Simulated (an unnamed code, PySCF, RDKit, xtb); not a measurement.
**Isomers of C4H7FO3Si, a sample narrowed down**

Which of a sample of isomers of C4H7FO3Si is the most stable in the gas at 298.15 K, and what are its properties? The sample is small against all isomers, and the most stable one of this formula need not be in it.

The funnel: GFN2-xTB relaxations, single points with a density functional, relaxations at PBE-D3(BJ)/def2-SVP, harmonic vibrations (at GFN2-xTB), and a last energy at a higher level. All values are calculated.

## (1) Possible bonding patterns

Isomers were taken from a list of plausible structures; this is a sample, not all of them. That gives 11 candidates.

```tsv
label	SMILES	spin
c017	CC[C@@H]1O[Si@@H](F)OC1=O	singlet
c098	O=C([SiH2]O)[C@]1(CF)CO1	singlet
c111	O=C(O)[C@@H]1[SiH2]OC[C@@H]1F	singlet
c232	O=CO[C@]1(F)CCO[SiH2]1	singlet
c335	O=C[C@@H]1O[C@H](F)OC[SiH2]1	singlet
c348	OCC1=C(O[SiH2]O)[C@@H]1F	singlet
c438	C=CO[C@H](F)C(=O)O[SiH3]	singlet
c543	O=C(O)[C@@H]1C[C@H](F)[SiH2]O1	singlet
c641	CC(=O)/C(F)=C/O[SiH2]O	singlet
c760	CC(=O)[C@H](F)C(=O)O[SiH3]	singlet
c949	C=CC(=O)[C@H](F)[SiH](O)O	singlet
```

Candidates are built by distance geometry, with a force field where one applies, in up to four conformers (letters a to d).

## (2) First filter: tight binding

All 37 starts are relaxed the same way. One of them, c543a (taken from a list of plausible isomers, embedded by distance geometry and MMFF94), in full:

The input, start.xyz:

```xyz
16
c543a
C      0.613934     2.483369     0.855177
C     -0.578375     1.745910     0.219602
C     -0.688951     0.246088     0.682195
C      0.340774    -0.524806    -0.172552
F      1.586847    -0.332539     0.324934
O      1.469826     3.075739     0.296248
O      0.524689     2.498693     2.243781
O     -0.551929     1.763488    -1.241657
Si     0.214323     0.396802    -1.829035
H      1.293132     2.961814     2.496368
H     -1.516033     2.280490     0.545658
H     -0.413688     0.169042     1.737124
H     -1.686300    -0.111407     0.496183
H      0.114286    -1.591635    -0.233958
H      1.499460     0.748681    -2.451718
H     -0.699169    -0.306528    -2.765975
```

The run is started by

```console
$ xtb start.xyz --gfn 2 --opt
```

Standard output, shortened:

```text
* xtb version 6.7.1
[...]
          :  # basis functions                  49          :
[...]
          :  # electrons                        52          :
[...]
          :  Hamiltonian                  GFN2-xTB          :
[...]
          :  net charge                          0          :
          :  unpaired electrons                  0          :
[...]
   *** convergence criteria satisfied after 13 iterations ***
[...]
   *** GEOMETRY OPTIMIZATION CONVERGED AFTER 17 ITERATIONS ***
[...]
   *** convergence criteria satisfied after 3 iterations ***
[...]
         ::                     SUMMARY                     ::
         :::::::::::::::::::::::::::::::::::::::::::::::::::::
         :: total energy             -30.856714253723 Eh    ::
         :: gradient norm              0.000775346201 Eh/a0 ::
         :: HOMO-LUMO gap              4.193919507858 eV    ::
         ::.................................................::
         :: SCC energy               -31.089247696294 Eh    ::
         :: -> isotropic ES            0.093130296925 Eh    ::
         :: -> anisotropic ES          0.002285416905 Eh    ::
         :: -> anisotropic XC         -0.008494325448 Eh    ::
         :: -> dispersion             -0.012928256643 Eh    ::
         :: repulsion energy           0.232533442571 Eh    ::
         :: add. restraining           0.000000000000 Eh    ::
         :: total charge              -0.000000000000 e     ::
         :::::::::::::::::::::::::::::::::::::::::::::::::::::
[...]
        26        2.0000           -0.4025507             -10.9540 (HOMO)
        27                         -0.2484270              -6.7600 (LUMO)
[...]
     #   Z          covCN         q      C6AA      α(0)
     1   6          2.693     0.353    21.004     7.501
     2   6          3.970     0.087    19.067     6.204
     3   6          3.874    -0.072    21.833     6.644
     4   6          3.559     0.027    21.018     6.688
     5   9          0.788    -0.279    12.083     4.106
     6   8          0.857    -0.374    21.173     6.169
     7   8          1.659    -0.372    20.320     6.085
     8   8          1.622    -0.359    20.091     6.050
     9  14          3.789     0.543    95.832    18.730
    10   1          0.804     0.342     0.607     1.224
    11   1          0.924     0.059     2.206     2.323
    12   1          0.925     0.057     2.233     2.337
    13   1          0.925     0.047     2.357     2.401
    14   1          0.924     0.027     2.625     2.534
[...]
molecular dipole:
                 x           y           z       tot (Debye)
 q only:       -0.618      -0.101      -0.085
   full:       -0.754       0.006       0.543       2.362
molecular quadrupole (traceless):
[...]
          | TOTAL ENERGY              -30.856714253723 Eh   |
          | GRADIENT NORM               0.000775346201 Eh/α |
          | HOMO-LUMO GAP               4.193919507858 eV   |
           -------------------------------------------------
[...]
```

## (3) What the search left

37 of the 37 relaxations converged; 2 ended on a minimum already found. 35 distinct structures remain, the lowest 22 here:

```tsv
label	start	SMILES after	spin	energy (kcal/mol)
c017a	drawn	CC[C@@H]1O[Si@@H](F)OC1=O	singlet	0.0
c641d	drawn	CC(=O)/C(F)=C/O[SiH2]O	singlet	63.7
c641b	drawn	CC(=O)/C(F)=C/O[SiH2]O	singlet	66.4
c641a	drawn	CC(=O)/C(F)=C/O[SiH2]O	singlet	68.1
c111c	drawn	O=C(O)[C@@H]1[SiH2]OC[C@@H]1F	singlet	70.7
c111d	drawn	O=C(O)[C@@H]1[SiH2]OC[C@@H]1F	singlet	71.1
c111a	drawn	O=C(O)[C@@H]1[SiH2]OC[C@@H]1F	singlet	72.8
c111b	drawn	O=C(O)[C@@H]1[SiH2]OC[C@@H]1F	singlet	72.9
c641c	drawn	CC(=O)/C(F)=C/O[SiH2]O	singlet	73.2
c232a	drawn	O=CO[C@]1(F)CCO[SiH2]1	singlet	74.2
c543a	drawn	O=C(O)[C@@H]1C[C@H](F)[SiH2]O1	singlet	74.3
c543b	drawn	O=C(O)[C@@H]1C[C@H](F)[SiH2]O1	singlet	74.5
c543c	drawn	O=C(O)[C@@H]1C[C@H](F)[SiH2]O1	singlet	77.8
c232c	drawn	O=CO[C@]1(F)CCO[SiH2]1	singlet	78.4
c949a	drawn	C=CC(=O)[C@H](F)[SiH](O)O	singlet	79.1
c949c	drawn	C=CC(=O)[C@H](F)[SiH](O)O	singlet	79.4
c232d	drawn	O=CO[C@]1(F)CCO[SiH2]1	singlet	79.5
c949b	drawn	C=CC(=O)[C@H](F)[SiH](O)O	singlet	80.4
c760a	drawn	CC(=O)[C@H](F)C(=O)O[SiH3]	singlet	80.6
c949d	drawn	C=CC(=O)[C@H](F)[SiH](O)O	singlet	81.7
c760b	drawn	CC(=O)[C@H](F)C(=O)O[SiH3]	singlet	82.3
c438c	drawn	C=CO[C@H](F)C(=O)O[SiH3]	singlet	95.5
```

## (4) Single points on the low minima

A choice of the minima (the low ones first, few conformers of a pattern, up to a cap) and the lowest that fell apart get a single point at r2SCAN-D4/def2-SVP on the tight-binding geometry, and one at HF/STO-3G for comparison. The lowest singlets are also tried as triplets at the same geometry (label ending in t). The first, c017a:

The input, input.yaml:

```yaml
crystal:
  periodic: [false, false, false]
  atoms:
    - {symbol: C, position_ang: [0.924180, 0.834937, 0.957177]}
    - {symbol: C, position_ang: [-0.072948, -0.132666, 1.581820]}
    - {symbol: C, position_ang: [-1.411002, -0.151620, 0.838637]}
    - {symbol: C, position_ang: [-2.025277, 1.249114, 0.810499]}
    - {symbol: F, position_ang: [-2.884578, 0.128672, -2.477476]}
    - {symbol: O, position_ang: [-1.272752, -0.584986, -0.496962]}
    - {symbol: O, position_ang: [-2.184562, 1.670217, -0.449075]}
    - {symbol: O, position_ang: [-2.315959, 1.897634, 1.766554]}
    - {symbol: Si, position_ang: [-1.659113, 0.571796, -1.561428]}
    - {symbol: H, position_ang: [1.860295, 0.808635, 1.509337]}
    - {symbol: H, position_ang: [0.539255, 1.852120, 0.982964]}
    - {symbol: H, position_ang: [1.126836, 0.561053, -0.075895]}
    - {symbol: H, position_ang: [-0.279866, 0.157522, 2.612944]}
    - {symbol: H, position_ang: [0.337407, -1.143735, 1.576612]}
    - {symbol: H, position_ang: [-2.106429, -0.829329, 1.347216]}
    - {symbol: H, position_ang: [-0.593429, 1.109580, -2.358755]}
basis:
  gaussian:
    orbitals: def2-SVP
hamiltonian:
  xc: r2scan
  dispersion: d4
scf:
  lower_state_search: "off"
```

The run is started by

```console
$ dft run input.yaml --threads 4 --pin off --max-ram 7830MiB --events-out events.jsonl --progress --plain --runs-dir runs
```

Standard output, shortened:

```text
Warning: RAYON_NUM_THREADS=4 ignored (pool sized by the plan → 4); use --threads N
Functional definition: r2SCAN
  name "r2SCAN"
[...]
1811 factors; their error is unknown
[...]
mean field -20982.01153298 eV, -771.0747017186 hartree, gradient 9.6e-6 eV, S^2 0.000000; 0 other end points of the search recorded, 0 dependent functions left out
reference -20982.01154351 eV, -771.0747021059 hartree; 39, 39 occupied and 126, 126 virtual orbitals, 1811 factors
Total energy: -20982.12962926 eV, -771.0790416771 hartree
Checks for a lower state left out: stability, starts, cluster_reference, orbital_swaps, neighbouring_geometries, increment
```

It took 2.9 s on 4 threads of Arm Neoverse V1, shared host; peak memory 0.24 GiB.

Relative energies in kcal/mol, each column from its lowest structure that stays in one piece:

```tsv
label	SMILES	spin	GFN2-xTB	HF/STO-3G	r2SCAN-D4/def2-SVP
c017a	CC[C@@H]1O[Si@@H](F)OC1=O	singlet	0.0	0.0	0.0
c111c	O=C(O)[C@@H]1[SiH2]OC[C@@H]1F	singlet	70.7	45.7	69.3
c641d	CC(=O)/C(F)=C/O[SiH2]O	singlet	63.7	77.5	69.5
c641b	CC(=O)/C(F)=C/O[SiH2]O	singlet	66.4	80.0	72.7
c017at	CC[C@@H]1O[Si@@H](F)OC1=O	triplet	–	–	116.5
c641dt	CC(=O)/C(F)=C/O[SiH2]O	triplet	–	–	143.0
c111ct	O=C(O)[C@@H]1[SiH2]OC[C@@H]1F	triplet	–	–	192.2
```

## (5) Refinement at PBE-D3(BJ)/def2-SVP

3 candidates are relaxed at PBE-D3(BJ)/def2-SVP (chosen among the lowest in one piece). The first, c017a:

Edit input.yaml of step 4 so:

```diff
@@ -22,6 +22,8 @@
     orbitals: def2-SVP
+relax:
+  f_tol: 0.006
+scf:
+  lower_state_search: off
 hamiltonian:
-  xc: r2scan
-  dispersion: d4
-scf:
-  lower_state_search: "off"
+  xc: pbe
+  dispersion: d3bj
```

The run is started by

```console
$ dft run input.yaml --threads 4 --pin off --max-ram 7830MiB --events-out events.jsonl --progress --plain --runs-dir runs
```

Standard output, shortened:

```text
Warning: RAYON_NUM_THREADS=4 ignored (pool sized by the plan → 4); use --threads N
[...]
Functional definition: PBE
  name "PBE"
[...]
1811 factors; their error is unknown
[...]
mean field -20970.64274288 eV, -770.6569063888 hartree, gradient 3.5e-6 eV, S^2 0.000000; 0 other end points of the search recorded, 0 dependent functions left out
[...]
reference -20970.64277976 eV, -770.6569077438 hartree; 39, 39 occupied and 126, 126 virtual orbitals, 1811 factors
relax step   1: F+E_penalty+E_count = -20971.07654575 eV  Δ(F+E_penalty+E_count) = +0.000e0 eV  max|allowed force component| = 1.779e0 eV/Å  Δτ_max = 0.0000 Å  (22 SCF iters, accepted)
[...]
relax step   3: F+E_penalty+E_count = -20971.32813242 eV  Δ(F+E_penalty+E_count) = -5.453e-2 eV  max|allowed force component| = 2.649e-1 eV/Å  Δτ_max = 0.0962 Å  (21 SCF iters, accepted)
[...]
Atom 7 at    -2.334822     1.883007     1.796006 Å, force    -0.000576     0.000821     0.000169 eV/Å
Atom 8 at    -1.753214     0.597102    -1.630829 Å, force    -0.000570    -0.001017     0.000132 eV/Å
Atom 9 at     1.926757     0.766542     1.665846 Å, force    -0.000229    -0.000328    -0.000199 eV/Å
Atom 10 at     0.669362     1.861878     1.028126 Å, force     0.000132    -0.000490     0.000184 eV/Å
Atom 11 at     1.286747     0.511379     0.015596 Å, force    -0.000165     0.000040     0.000172 eV/Å
Atom 12 at    -0.349054     0.181389     2.640313 Å, force    -0.000117     0.000107    -0.000235 eV/Å
Atom 13 at     0.303065    -1.164716     1.665104 Å, force    -0.000211     0.000379     0.000060 eV/Å
Atom 14 at    -2.083685    -0.839878     1.244495 Å, force     0.000174    -0.000328    -0.000004 eV/Å
Atom 15 at    -0.804800     1.146920    -2.625554 Å, force     0.000047     0.000119    -0.000006 eV/Å
Dipole moment:     0.438625    -0.279200    -0.136654 e Å
Checks for a lower state left out: stability, starts, cluster_reference, orbital_swaps, neighbouring_geometries, increment
```

Wall time 22 s (4 threads of Arm Neoverse V1, shared host); peak memory 0.24 GiB.

Energy change by step (eV): 0.0000, -0.1971, -0.2516, -0.2539, -0.2585, -0.2605, -0.2610, -0.2613, -0.2614, -0.2614, -0.2614.

After the run. Bond lengths: C1–C2 1.528 Å, C2–C3 1.531 Å, C3–C4 1.548 Å, C3–O6 1.438 Å, C4–O7 1.380 Å, C4–O8 1.203 Å, F5–Si9 1.622 Å, O6–Si9 1.667 Å, O7–Si9 1.701 Å, C1–H10 1.107 Å, C1–H11 1.110 Å, C1–H12 1.108 Å, C2–H13 1.110 Å, C2–H14 1.110 Å, C3–H15 1.113 Å, Si9–H16 1.480 Å. Some angles: C1–C2–C3 113.6°, C2–C3–C4 111.3°, C2–C3–O6 111.3°, C4–C3–O6 109.4°, C3–C4–O7 111.5°, C3–C4–O8 125.3°, O7–C4–O8 123.2°, C3–O6–Si9 110.6°, C4–O7–Si9 110.8°, F5–Si9–O6 112.5°.

## (6) Ranking at PBE-D3(BJ)/def2-SVP

```tsv
label	spin	r2SCAN-D4/def2-SVP (kcal/mol)	PBE-D3(BJ)/def2-SVP, relaxed (kcal/mol)	time
c017a	singlet	0.0	0.0	22 s
c111c	singlet	69.3	65.5	28 s
c641d	singlet	69.5	65.7	32 s
```

c017a: Bond lengths: C1–C2 1.528 Å, C2–C3 1.531 Å, C3–C4 1.548 Å, C3–O6 1.438 Å, C4–O7 1.380 Å, C4–O8 1.203 Å, F5–Si9 1.622 Å, O6–Si9 1.667 Å, O7–Si9 1.701 Å, C1–H10 1.107 Å, C1–H11 1.110 Å, C1–H12 1.108 Å, C2–H13 1.110 Å, C2–H14 1.110 Å, C3–H15 1.113 Å, Si9–H16 1.480 Å. Some angles: C1–C2–C3 113.6°, C2–C3–C4 111.3°, C2–C3–O6 111.3°, C4–C3–O6 109.4°, C3–C4–O7 111.5°, C3–C4–O8 125.3°, O7–C4–O8 123.2°, C3–O6–Si9 110.6°, C4–O7–Si9 110.8°, F5–Si9–O6 112.5°.

c111c: Bond lengths: C1–C2 1.508 Å, C2–C4 1.547 Å, C3–C4 1.541 Å, C4–F5 1.387 Å, C1–O6 1.220 Å, C1–O7 1.355 Å, C3–O8 1.427 Å, C2–Si9 1.927 Å, O8–Si9 1.694 Å, O7–H10 0.983 Å, C2–H11 1.105 Å, Si9–H12 1.499 Å, Si9–H13 1.501 Å, C3–H14 1.110 Å, C3–H15 1.112 Å, C4–H16 1.114 Å. Some angles: C1–C2–C4 111.6°, C1–C2–Si9 109.0°, C4–C2–Si9 98.8°, C2–C1–O6 125.0°, C2–C1–O7 112.2°, O6–C1–O7 122.7°, C2–C4–C3 109.0°, C2–C4–F5 112.2°, C3–C4–F5 110.4°, C4–C3–O8 108.0°.

c641d: Bond lengths: C1–C2 1.516 Å, C2–C3 1.479 Å, C3–C4 1.360 Å, C3–F5 1.369 Å, C2–O6 1.229 Å, C4–O7 1.336 Å, O7–Si9 1.721 Å, O8–Si9 1.664 Å, C1–H10 1.110 Å, C1–H11 1.104 Å, C1–H12 1.110 Å, C4–H13 1.102 Å, Si9–H14 1.499 Å, Si9–H15 1.489 Å, O8–H16 0.973 Å. Some angles: C1–C2–C3 116.0°, C1–C2–O6 123.1°, C3–C2–O6 120.9°, C2–C3–C4 123.9°, C2–C3–F5 117.2°, C4–C3–F5 119.0°, C3–C4–O7 126.4°, C4–O7–Si9 130.3°, O7–Si9–O8 105.3°, C2–C1–H10 110.6°.

## (7) Vibrations and thermal terms

The lowest few in one piece go on as finalists. In this search the thermal terms come from GFN2-xTB at its own nearest minimum. The first, c017a:

The input, start.xyz:

```xyz
16
c017a
C      1.008787     0.805074     1.047627
C     -0.068358    -0.120690     1.609897
C     -1.360989    -0.125413     0.789533
C     -2.041494     1.264580     0.806228
F     -3.032554     0.021145    -2.444694
O     -1.115023    -0.520507    -0.571424
O     -2.268667     1.731133    -0.472101
O     -2.334822     1.883007     1.796006
Si    -1.753214     0.597102    -1.630829
H      1.926757     0.766542     1.665846
H      0.669362     1.861878     1.028126
H      1.286747     0.511379     0.015596
H     -0.349054     0.181389     2.640313
H      0.303065    -1.164716     1.665104
H     -2.083685    -0.839878     1.244495
H     -0.804800     1.146920    -2.625554
```

The run is started by

```console
$ xtb start.xyz --gfn 2 --ohess tight
```

Standard output, shortened:

```text
* xtb version 6.7.1
[...]
          :  # basis functions                  49          :
[...]
          :  # electrons                        52          :
[...]
          :  Hamiltonian                  GFN2-xTB          :
[...]
          :  net charge                          0          :
          :  unpaired electrons                  0          :
[...]
   *** convergence criteria satisfied after 12 iterations ***
[...]
   *** GEOMETRY OPTIMIZATION CONVERGED AFTER 13 ITERATIONS ***
[...]
   *** convergence criteria satisfied after 3 iterations ***
[...]
         ::                     SUMMARY                     ::
         :::::::::::::::::::::::::::::::::::::::::::::::::::::
         :: total energy             -30.975146232377 Eh    ::
         :: gradient norm              0.000152512656 Eh/a0 ::
         :: HOMO-LUMO gap              4.737519840257 eV    ::
         ::.................................................::
         :: SCC energy               -31.229807565547 Eh    ::
         :: -> isotropic ES            0.093425286866 Eh    ::
         :: -> anisotropic ES         -0.000981476123 Eh    ::
         :: -> anisotropic XC         -0.003393310140 Eh    ::
         :: -> dispersion             -0.012427067540 Eh    ::
         :: repulsion energy           0.254661333171 Eh    ::
         :: add. restraining           0.000000000000 Eh    ::
         :: total charge               0.000000000000 e     ::
         :::::::::::::::::::::::::::::::::::::::::::::::::::::
[...]
        26        2.0000           -0.4325573             -11.7705 (HOMO)
        27                         -0.2584566              -7.0330 (LUMO)
[...]
molecular dipole:
                 x           y           z       tot (Debye)
 q only:        1.217      -0.591      -0.353
   full:        1.132      -0.647      -0.219       3.362
molecular quadrupole (traceless):
[...]
          | TOTAL ENERGY              -30.975146232377 Eh   |
          | TOTAL ENTHALPY            -30.851935179468 Eh   |
          | TOTAL FREE ENERGY         -30.897363622075 Eh   |
          | GRADIENT NORM               0.000152598263 Eh/α |
[...]
```

## (8) Thermal terms of the finalists

As xtb prints them, at 298.15 K, with its own treatment of low modes:

```tsv
label	SMILES	spin	lowest mode (cm⁻¹)	zero-point (kcal/mol)	G − E (kcal/mol)
c017a	CC[C@@H]1O[Si@@H](F)OC1=O	singlet	77	70.8	48.8
c111c	O=C(O)[C@@H]1[SiH2]OC[C@@H]1F	singlet	40	68.6	46.8
c641d	CC(=O)/C(F)=C/O[SiH2]O	singlet	56	65.6	42.0
```

## (9) The final energy

Single points at CCSD(T)/def2-SVP + MP2/def2-TZVPP - MP2/def2-SVP on the refined geometries decide the order.

c017a, CCSD(T)/def2-SVP:

The input, input.yaml:

```yaml
crystal:
  periodic: [false, false, false]
  atoms:
    - {symbol: C, position_ang: [1.008787, 0.805074, 1.047627]}
    - {symbol: C, position_ang: [-0.068358, -0.120690, 1.609897]}
    - {symbol: C, position_ang: [-1.360989, -0.125413, 0.789533]}
    - {symbol: C, position_ang: [-2.041494, 1.264580, 0.806228]}
    - {symbol: F, position_ang: [-3.032554, 0.021145, -2.444694]}
    - {symbol: O, position_ang: [-1.115023, -0.520507, -0.571424]}
    - {symbol: O, position_ang: [-2.268667, 1.731133, -0.472101]}
    - {symbol: O, position_ang: [-2.334822, 1.883007, 1.796006]}
    - {symbol: Si, position_ang: [-1.753214, 0.597102, -1.630829]}
    - {symbol: H, position_ang: [1.926757, 0.766542, 1.665846]}
    - {symbol: H, position_ang: [0.669362, 1.861878, 1.028126]}
    - {symbol: H, position_ang: [1.286747, 0.511379, 0.015596]}
    - {symbol: H, position_ang: [-0.349054, 0.181389, 2.640313]}
    - {symbol: H, position_ang: [0.303065, -1.164716, 1.665104]}
    - {symbol: H, position_ang: [-2.083685, -0.839878, 1.244495]}
    - {symbol: H, position_ang: [-0.804800, 1.146920, -2.625554]}
basis:
  gaussian: {orbitals: def2-SVP}
magnetization: {spin_polarized: false, initial_magnetization: 0}
correlation: {method: ccsd_t, frozen_orbitals: {C: 1, F: 1, Si: 5, O: 1, H: 0}}
```

The run is started by

```console
$ dft run input.yaml --threads 4 --pin off --max-ram 7830MiB --events-out events.jsonl --progress --plain --runs-dir runs
```

Standard output, shortened:

```text
Warning: RAYON_NUM_THREADS=4 ignored (pool sized by the plan → 4); use --threads N
Functional definition: HF
  name "HF"
[...]
1626 factors; integrals over basis functions are off by at most 1.1e-3 eV
[...]
mean field -20903.88611861 eV, -768.2036456961 hartree, gradient 5.9e-6 eV, S^2 0.000000; 0 other end points of the search recorded, 0 dependent functions left out
13 core orbitals not correlated: weight in the atoms' cores, before any rotation towards them, 1.000 or more for the frozen orbitals, at most 0.000 for the correlated occupied ones
reference -20903.88611861 eV, -768.2036456961 hartree; 26, 26 occupied and 126, 126 virtual orbitals, 1626 factors
second order -37.10101223 eV of doubles, -0.00000000 eV of singles
cycle   1  -37.28179614 eV  change   -1.8e-1 eV  update   1.5e-1
[...]
cycle   9  -38.49173197 eV  change   -4.4e-6 eV  update   2.8e-5
perturbative correction -1.14111052 eV, -0.0419350382 hartree
Total energy: -20943.51896110 eV, -769.6601257936 hartree
```

It took 90 s on 4 threads of Arm Neoverse V1, shared host; peak memory 2 GiB.

## (10) c017a at MP2/def2-TZVPP

Edit input.yaml of step 9 so:

```diff
@@ -20,4 +20,6 @@
 basis:
-  gaussian: {orbitals: def2-SVP}
-magnetization: {spin_polarized: false, initial_magnetization: 0}
-correlation: {method: ccsd_t, frozen_orbitals: {C: 1, F: 1, Si: 5, O: 1, H: 0}}
+  gaussian:
+    orbitals: def2-TZVPP
+correlation:
+  method: mp2
+  frozen_orbitals: {C: 1, F: 1, Si: 5, O: 1, H: 0}
```

The run is started by

```console
$ dft run input.yaml --threads 4 --pin off --max-ram 7830MiB --events-out events.jsonl --progress --plain --runs-dir runs
```

Standard output:

```text
Warning: RAYON_NUM_THREADS=4 ignored (pool sized by the plan → 4); use --threads N
[... 2 set-up lines as earlier in the session ...]
  exchange = exact_x
  correlation = 0
2382 factors; integrals over basis functions are off by at most 1.1e-3 eV
mean field evaluation 1: about -20914.5517 eV, gradient 6.1e1 eV
mean field evaluation 2: about -20915.0500 eV, gradient 6.2e1 eV
mean field evaluation 4: about -20922.6095 eV, gradient 6.3e0 eV
mean field evaluation 8: about -20922.7578 eV, gradient 6.8e-1 eV
mean field evaluation 16: about -20922.7604 eV, gradient 7.9e-6 eV
mean field -20922.76037386 eV, -768.8972617830 hartree, gradient 7.9e-6 eV, S^2 0.000000; 0 other end points of the search recorded, 0 dependent functions left out
13 core orbitals not correlated: weight in the atoms' cores, before any rotation towards them, 1.000 or more for the frozen orbitals, at most 0.000 for the correlated occupied ones
reference -20922.76037386 eV, -768.8972617830 hartree; 26, 26 occupied and 349, 349 virtual orbitals, 2382 factors
second order -46.74727255 eV of doubles, -0.00000000 eV of singles
Total energy: -20969.50764641 eV, -770.6151923627 hartree
```

Run time: 16 s. Hardware: 4 threads of Arm Neoverse V1, shared host; peak memory 1.7 GiB.

(Part 1 of 2 ends here.)
